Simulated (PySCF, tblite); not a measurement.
# C₄H₅BO₃: geometry, infrared bands and NMR shifts

What infrared bands and NMR shifts should C₄H₅BO₃ (`C#C[C@@H](C=O)B(O)O`) show?

Programs: tblite 0.8.0 and PySCF 2.14.0, with density-fitted response routines of our own. Each step states its level of theory. These are calculated values for one molecule in the gas phase, unless marked as measured. Atoms count from 0, in the outputs and in this text.

**1. The molecule as given**

13 atoms, charge 0, multiplicity 1; geometry from: force field or distance geometry start.

Bonds of the start (Å): C0–C1 1.23, C1–C2 1.46, C2–C3 1.52, C3–O4 1.22, C2–B5 1.59, B5–O6 1.46, B5–O7 1.43, C0–H8 1.05, C2–H9 1.10, C3–H10 1.09, O6–H11 1.00, O7–H12 0.98.

**2. Optimising the geometry with GFN2-xTB**

Job settings and geometry (Å):

```
{"job": {"kind": "relax", "xc": "GFN2-xTB", "basis": "xTB"}, "charge": 0, "multiplicity": 1}
C      2.528000    -0.151400     0.054000
C      1.318800     0.085600     0.133400
C     -0.116500     0.343500     0.260200
C     -0.313300     1.684100    -0.435600
O     -1.056800     1.753100    -1.396800
B     -0.875900    -0.820300    -0.515800
O     -0.124300    -2.054700    -0.684800
O     -2.175700    -0.702700    -1.090600
H      3.558300    -0.345600    -0.029700
H     -0.410800     0.458800     1.310000
H      0.209000     2.557400    -0.052700
H      0.368400    -2.242900     0.166200
H     -2.913500    -0.564500    -0.458100
```

Launch:

```console
> OMP_NUM_THREADS=1 python probes_run.py task.json out
```

The driver reads the jobs from task.json and runs them one after another.

Output:

```text
step      E/eV     max force
  0    -666.11402    3.688
  1    -666.10609   10.560
  2    -666.55108    2.067
  3    -666.59642    2.730
  4    -666.68865    0.989
  5    -666.80482    1.358
  6    -666.87803    1.248
  7    -666.95403    0.897
  8    -667.02049    0.881
  9    -667.12801    1.358
 10    -667.17996    1.532
 11    -667.21105    0.955
 12    -667.25591    0.508
 13    -667.28006    0.492
 14    -667.31788    0.659
 15    -667.32834    0.362
 16    -667.34112    0.444
 17    -667.35019    0.521
 18    -667.35895    0.317
 19    -667.36421    0.181
 20    -667.36878    0.298
 21    -667.37228    0.415
 22    -667.37656    0.285
 23    -667.37997    0.246
 24    -667.38466    0.333
 25    -667.38877    0.488
 26    -667.39702    0.613
 27    -667.40453    0.487
 28    -667.41368    0.355
 29    -667.42166    0.304
 30    -667.43274    0.500
 31    -667.44785    0.568
 32    -667.46165    0.280
 33    -667.46976    0.282
 34    -667.46839    1.384
 35    -667.48412    0.526
 36    -667.49160    0.325
 37    -667.51791    0.447
 38    -667.52619    0.307
 39    -667.53957    0.276
 40    -667.54991    0.314
 41    -667.55994    0.343
 42    -667.57116    0.381
 43    -667.57925    0.270
 44    -667.58506    0.316
 45    -667.58809    0.162
 46    -667.59059    0.270
 47    -667.59296    0.151
 48    -667.59489    0.126
 49    -667.59691    0.126
 50    -667.59857    0.138
 51    -667.60098    0.127
 52    -667.60273    0.129
 53    -667.60380    0.084
 54    -667.60441    0.060
 55    -667.60484    0.061
 56    -667.60517    0.060
 57    -667.60550    0.062
 58    -667.60599    0.080
 59    -667.60681    0.107
 60    -667.60777    0.110
 61    -667.60848    0.060
 62    -667.60883    0.049
 63    -667.60908    0.055
 64    -667.60952    0.085
 65    -667.61037    0.110
 66    -667.61158    0.115
 67    -667.61268    0.084
 68    -667.61340    0.069
 69    -667.61376    0.056
 70    -667.61405    0.041
 71    -667.61447    0.056
 72    -667.61501    0.060
 73    -667.61552    0.048
 74    -667.61589    0.053
 75    -667.61616    0.049
 76    -667.61658    0.058
 77    -667.61717    0.066
 78    -667.61773    0.062
 79    -667.61811    0.048
 80    -667.61837    0.047
 81    -667.61866    0.053
 82    -667.61906    0.075
 83    -667.61951    0.076
 84    -667.61988    0.050
 85    -667.62015    0.036
 86    -667.62035    0.039
 87    -667.62058    0.047
 88    -667.62075    0.037
 89    -667.62083    0.017
 90    -667.62086    0.015
 91    -667.62088    0.016
 92    -667.62091    0.020
 93    -667.62094    0.017
 94    -667.62096    0.010
 95    -667.62097    0.009
```

The steps of the relaxation: (not every step is listed) (the energy doesn't fall at every step)

```
step  energy from step 0 (eV)  largest force (eV/Å)
   0                   0.0000                3.6877
   1                   0.0079               10.5600
   2                  -0.4371                2.0667
   3                  -0.4824                2.7304
   4                  -0.5746                0.9891
   5                  -0.6908                1.3582
   6                  -0.7640                1.2484
   7                  -0.8400                0.8974
   8                  -0.9065                0.8809
  16                  -1.2271                0.4437
  24                  -1.2706                0.3329
  32                  -1.3476                0.2801
  40                  -1.4359                0.3140
  48                  -1.4809                0.1264
  56                  -1.4912                0.0602
  64                  -1.4955                0.0850
  72                  -1.5010                0.0602
  80                  -1.5044                0.0469
  88                  -1.5067                0.0369
  90                  -1.5068                0.0148
  91                  -1.5069                0.0162
  92                  -1.5069                0.0204
  93                  -1.5069                0.0171
  94                  -1.5069                0.0099
  95                  -1.5070                0.0090
```

Distances of close pairs at the start and the end, largest changes first:

```
  bond  before (Å)  after (Å)  change (Å)
 B5–O6       1.455      1.338      -0.117
 B5–O7       1.426      1.330      -0.096
 C2–B5       1.592      1.670      +0.078
O6–H11       1.001      0.958      -0.044
 C2–C3       1.523      1.484      -0.039
 C0–C1       1.235      1.198      -0.037
 C1–C2       1.464      1.441      -0.023
C3–H10       1.087      1.104      +0.017
```

The next job starts from the end point, and lists it.

**3. Vibrational analysis with GFN2-xTB**

Job settings and geometry (Å):

```
{"job": {"kind": "ir", "xc": "GFN2-xTB", "basis": "xTB"}, "charge": 0, "multiplicity": 1}
C      2.540864    -0.099383     0.304040
C      1.363172     0.120370     0.295306
C     -0.062719     0.320061     0.234794
C     -0.470429     1.537116    -0.510210
O     -1.618607     1.908751    -0.596750
B     -0.886329    -0.954889    -0.461699
O     -0.289873    -2.140229    -0.636849
O     -2.158219    -0.781422    -0.811164
H      3.578167    -0.250386     0.339516
H     -0.480405     0.362823     1.247159
H      0.341251     2.061906    -1.044638
H      0.628857    -2.207507    -0.375007
H     -2.490118     0.123274    -0.724722
```

Output:

```text
mode    cm-1     km/mol
  1      70.2      0.58
  2     107.1      1.21
  3     156.1     14.93
  4     167.9      8.37
  5     211.4      6.31
  6     310.9      7.51
  7     379.9      6.09
  8     394.6     24.12
  9     450.5      0.96
 10     532.4     31.66
 11     534.3     30.62
 12     545.0     58.37
 13     627.5     42.82
 14     668.5     27.31
 15     690.7    163.27
 16     704.7     36.90
 17     878.2    130.44
 18     938.2    254.63
 19     987.7    121.34
 20    1016.2    218.39
 21    1043.8     15.39
 22    1095.0     53.24
 23    1175.6    637.07
 24    1235.7      0.97
 25    1366.7     11.59
 26    1397.5    295.31
 27    1726.0    436.73
 28    2284.3     25.38
 29    2797.7     97.03
 30    2919.0     11.91
 31    3399.1      9.13
 32    3410.5     92.59
 33    3603.3     35.67
```

The strongest bands and the atoms that carry them (share of the mass-weighted mode):

```
cm⁻¹  km/mol                                atoms
 691   163.3                             H12 78 %
 878   130.4           H10 30 %, H9 28 %, C3 20 %
 938   254.6                    H11 71 %, O6 10 %
 988   121.3                    H12 58 %, O6 12 %
1016   218.4  C2 30 %, H9 30 %, C3 15 %, H10 13 %
1176   637.1            B5 47 %, O7 18 %, O6 15 %
1398   295.3                     B5 70 %, O7 12 %
1726   436.7                     C3 59 %, O4 38 %
```

**4. NMR shieldings: PBE0/pcSseg-1**

The job, as its differences from that of step 3:

```diff
@@ -1,2 +1,2 @@
-{"job": {"kind": "ir", "xc": "GFN2-xTB", "basis": "xTB"}, "charge": 0, "multiplicity": 1}
+{"job": {"kind": "nmr", "xc": "PBE0", "basis": "pcSseg-1"}, "charge": 0, "multiplicity": 1}
 C      2.540864    -0.099383     0.304040
```

With the program's defaults for keys left out, this is: GIAO PBE0/pcSseg-1 NMR shielding, non-relativistic, gas phase.

Output:

```text
coarse grid: 11792 points
cycle   1  E = -405.1810737579  dE =  1.418e+00  |g| = 1.127e+00  |ddm| = 3.488e+00
cycle   2  E = -404.6617936123  dE =  5.193e-01  |g| = 2.008e+00  |ddm| = 3.700e+00
cycle   3  E = -405.3951927780  dE = -7.334e-01  |g| = 3.214e-01  |ddm| = 2.955e+00
cycle   4  E = -405.4150895649  dE = -1.990e-02  |g| = 1.093e-01  |ddm| = 4.051e-01
cycle   5  E = -405.4170671811  dE = -1.978e-03  |g| = 4.088e-02  |ddm| = 1.004e-01
cycle   6  E = -405.4174052964  dE = -3.381e-04  |g| = 1.621e-02  |ddm| = 3.817e-02
cycle   7  E = -405.4174651046  dE = -5.981e-05  |g| = 3.139e-03  |ddm| = 1.327e-02
cycle   8  E = -405.4174670013  dE = -1.897e-06  |g| = 6.483e-04  |ddm| = 3.306e-03
final grid: 116528 points
cycle   9  E = -405.4948296607  dE = -3.057e-05  |g| = 1.331e-02  |ddm| = 4.031e-02
cycle  10  E = -405.4947439042  dE =  8.576e-05  |g| = 2.528e-02  |ddm| = 3.889e-02
cycle  11  E = -405.4948613040  dE = -1.174e-04  |g| = 2.651e-03  |ddm| = 2.800e-02
cycle  12  E = -405.4948626753  dE = -1.371e-06  |g| = 4.692e-04  |ddm| = 2.272e-03
cycle  13  E = -405.4948627106  dE = -3.523e-08  |g| = 2.624e-04  |ddm| = 5.078e-04
cycle  14  E = -405.4948627260  dE = -1.545e-08  |g| = 8.168e-05  |ddm| = 2.294e-04
cycle  15  E = -405.4948627274  dE = -1.379e-09  |g| = 1.141e-05  |ddm| = 7.256e-05
cycle  16  E = -405.4948627274  dE = -2.842e-11  |g| = 3.476e-06  |ddm| = 1.992e-05
converged SCF energy = -405.4948627274

GIAO shielding tensors (ppm)
atom      isotropic    diamagn.    paramagn.     s11        s22        s33       span
  0 C      106.589     258.016    -151.427     29.715     39.221    250.832    221.117
  1 C      101.496     263.144    -161.647      2.778     11.023    290.688    287.910
  2 C      144.540     256.886    -112.345    120.220    146.078    167.324     47.105
  3 C      -26.549     250.463    -277.012   -112.612    -52.754     85.718    198.330
  4 O     -323.312     399.057    -722.369   -918.436   -403.023    351.522   1269.957
  5 B       77.567     193.798    -116.232     54.503     85.531     92.667     38.164
  6 O      211.840     385.989    -174.149     79.097    251.754    304.668    225.571
  7 O      199.684     386.854    -187.170     56.985    226.258    315.809    258.824
  8 H       29.817      34.167      -4.350     24.624     25.025     39.802     15.178
  9 H       28.627      31.166      -2.539     23.847     29.378     32.656      8.809
 10 H       21.684      28.708      -7.024     19.265     20.610     25.179      5.914
 11 H       26.273      31.942      -5.669     18.996     25.794     34.028     15.032
 12 H       24.915      32.106      -7.191     15.896     24.454     34.396     18.500
```

Run time: 17 s. Hardware: 1 thread of Arm Neoverse V2, shared host; peak memory 0.73 GiB.

The references, computed at this level on geometries of the same kind, shield at (ppm): 1H TMS 31.72, 13C TMS 186.9, 17O H2O 336.1, 11B BF3·OEt2 100.1. Their shielding less the atom's gives the shift. The references are single molecules in the gas phase, so shifts against H2O, NH3, PH3, H3PO4 or CFCl3 are not on the usual liquid scales and can be off by tens of ppm. Atoms listed in one row are averaged.

```
   atoms                                         environment  σ (ppm)  δ (ppm)  δ scaled to CDCl3
      C3                            aldehyde carbonyl carbon    -26.5    213.5              206.4
      C1                                       alkyne carbon    101.5     85.4               81.5
      C0                              terminal alkyne carbon    106.6     80.3               76.5
      C2                 sp3 CH bonded to B, α to a carbonyl    144.5     42.4               39.5
     H10             hydrogen on an aldehyde carbonyl carbon    21.68    10.03               9.56
H11, H12                   hydrogen on an oxygen bonded to B    25.59     6.12                  –
      H9  hydrogen on an sp3 CH bonded to B, α to a carbonyl    28.63     3.09               3.02
      H8                hydrogen on a terminal alkyne carbon    29.82     1.90               1.90
      O4                                     aldehyde oxygen   -323.3    659.4                  –
  O6, O7                               oxygen bonded to B, H    205.8    130.3                  –
      B5                              boron bonded to C, 2 O     77.6     22.5                  –
```

The scaled column applies a straight-line fit of computed shieldings to shifts measured in CDCl3 (root-mean-square error 0.16 ppm for H, 1.9 ppm for C).

The run also stored atomic charges by several schemes (e):

```
 atoms  Mulliken    IAO  Hirshfeld  ESP fit
    C0     -0.35  -0.25      -0.11    -0.46
    C1      0.21  -0.03      -0.04     0.01
    C2     -0.52  -0.36      -0.09    -0.32
    C3      0.30   0.28       0.14     0.50
    O4     -0.40  -0.40      -0.21    -0.50
    B5      0.64   0.54       0.26     0.64
O6, O7     -0.38  -0.53      -0.25    -0.61
```

Mayer bond orders: C0–C1 2.53, C1–C2 1.01, C2–C3 1.00, C3–O4 1.92, C2–B5 0.76, B5–O6 1.28, B5–O7 1.28.

**5. Outcome**

```
                                                               quantity                        value
                              strongest single infrared mode (GFN2-xTB)        1176 cm⁻¹, 637 km/mol
                                           zero-point energy (GFN2-xTB)                54.1 kcal/mol
                                 13C shifts against TMS (PBE0/pcSseg-1)  213.5, 85.4, 80.3, 42.4 ppm
 1H shifts against TMS (PBE0/pcSseg-1, means over atoms taken as alike)  10.03, 6.12, 3.09, 1.90 ppm
17O shifts against H2O (PBE0/pcSseg-1, means over atoms taken as alike)             659.4, 130.3 ppm
                            11B shifts against BF3·OEt2 (PBE0/pcSseg-1)                     22.5 ppm
```

Relaxing lowered the energy by 1.507 eV in 95 steps; the close pair that moved most is B5–O6, from 1.455 to 1.338 Å. No mode is imaginary among the 33: a minimum at this level. The strongest single mode, at 1176 cm⁻¹, has its largest shares on B5, O7 and O6 (the list is cut at 3 atoms). GFN2-xTB is a fitted tight-binding method: band positions and strengths are rough. Its intensities can rank the bands wrongly. C3 (aldehyde carbonyl carbon) lies farthest downfield among carbon, at 213.5 ppm; low-lying n→π* states of the double bond to the heteroatom give a large paramagnetic term (-277 ppm). H10 (hydrogen on an aldehyde carbonyl carbon) lies farthest downfield among hydrogen, at 10.03 ppm; the formyl region, downfield of aromatic protons. At PBE0/pcSseg-1: The widest tensor belongs to O4: span 1270 ppm, with a paramagnetic part of -722 ppm.
